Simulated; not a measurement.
# LuBrCl: the cost of one run

Method: DFT PBE+D3(BJ), scalar-relativistic, plane waves, PAW.

5 further runs of the same task are left out: 2 that didn't finish, 3 set aside as unsound or not needed.

### Step 1. Starting point

Symmetry: P3m1, No. 156, trigonal system. The conventional cell has a = 3.655 Å, b = 3.655 Å, c = 32.000 Å, α = 90.00°, β = 90.00°, γ = 120.00°. Lu (site symmetry 3m) is surrounded by 3 Cl at 2.67 Å and 3 Br at 2.79 Å. Cl (site symmetry 3m) has 3 Lu at 2.67 Å as nearest neighbours. Br (site symmetry 3m) is surrounded by 3 Lu at 2.79 Å.

As a file:

```cif
data_structure
_symmetry_space_group_name_H-M 'P 1'
_symmetry_Int_Tables_number 1
_cell_length_a 3.6548
_cell_length_b 3.6548
_cell_length_c 32.0000
_cell_angle_alpha 90.000
_cell_angle_beta 90.000
_cell_angle_gamma 120.000
_cell_volume 370.18
loop_
_atom_site_label
_atom_site_type_symbol
_atom_site_fract_x
_atom_site_fract_y
_atom_site_fract_z
_atom_site_occupancy
Lu1 Lu 0.00000 0.00000 0.50195 1
Cl1 Cl 0.33333 0.66667 0.55318 1
Br1 Br 0.66667 0.33333 0.44487 1
```

This is the layer as relaxed in an earlier run (-18600.5269 eV a cell), work function 3.30 eV (top face), 3.09 eV (bottom face).

### Step 2. +2 % Biaxial strain

input.yaml reads:

```yaml
crystal:
  lattice:
    - [3.7279366655, 0.0, 0.0]
    - [-1.8639683327, 3.2284878561, 0.0]
    - [0.0, 0.0, 32.0]
  atoms:
    - { symbol: Lu, position: [0.0, 0.0, 0.5019478776] }
    - { symbol: Cl, position: [0.3333333333, 0.6666666667, 0.553183852] }
    - { symbol: Br, position: [0.6666666667, 0.3333333333, 0.4448682704] }
  periodic: [true, true, false]
basis:
  ecutwfc: 420
kpoints:
  mp_grid: { grid: [15, 15, 1] }
  band_path:
    path:
      - [0, 0, 0]
      - [0.5, 0, 0]
      - [0.3333333333333, 0.3333333333333, 0]
      - [0, 0, 0]
    npoints: 8
hamiltonian:
  xc: pbe
  dispersion: d3bj
scf:
  occupations: { method: gaussian, width: 0.1 }
output:
  forces: true
  stress: true
  eigenvalues: true
relax:
  adjacent_minimum: "off"
  f_tol: 0.01
  max_steps: 40
```

On the command line:

```
dft run input.yaml --threads 4 --pin off --max-ram 10240MiB --backend cpu --events-out ev --progress --plain --runs-dir out
```

What time and memory should one allow on 4 threads of AMD EPYC 9R14 (Zen 4), shared host?

About 21 s, with a peak of 0.85 GiB.
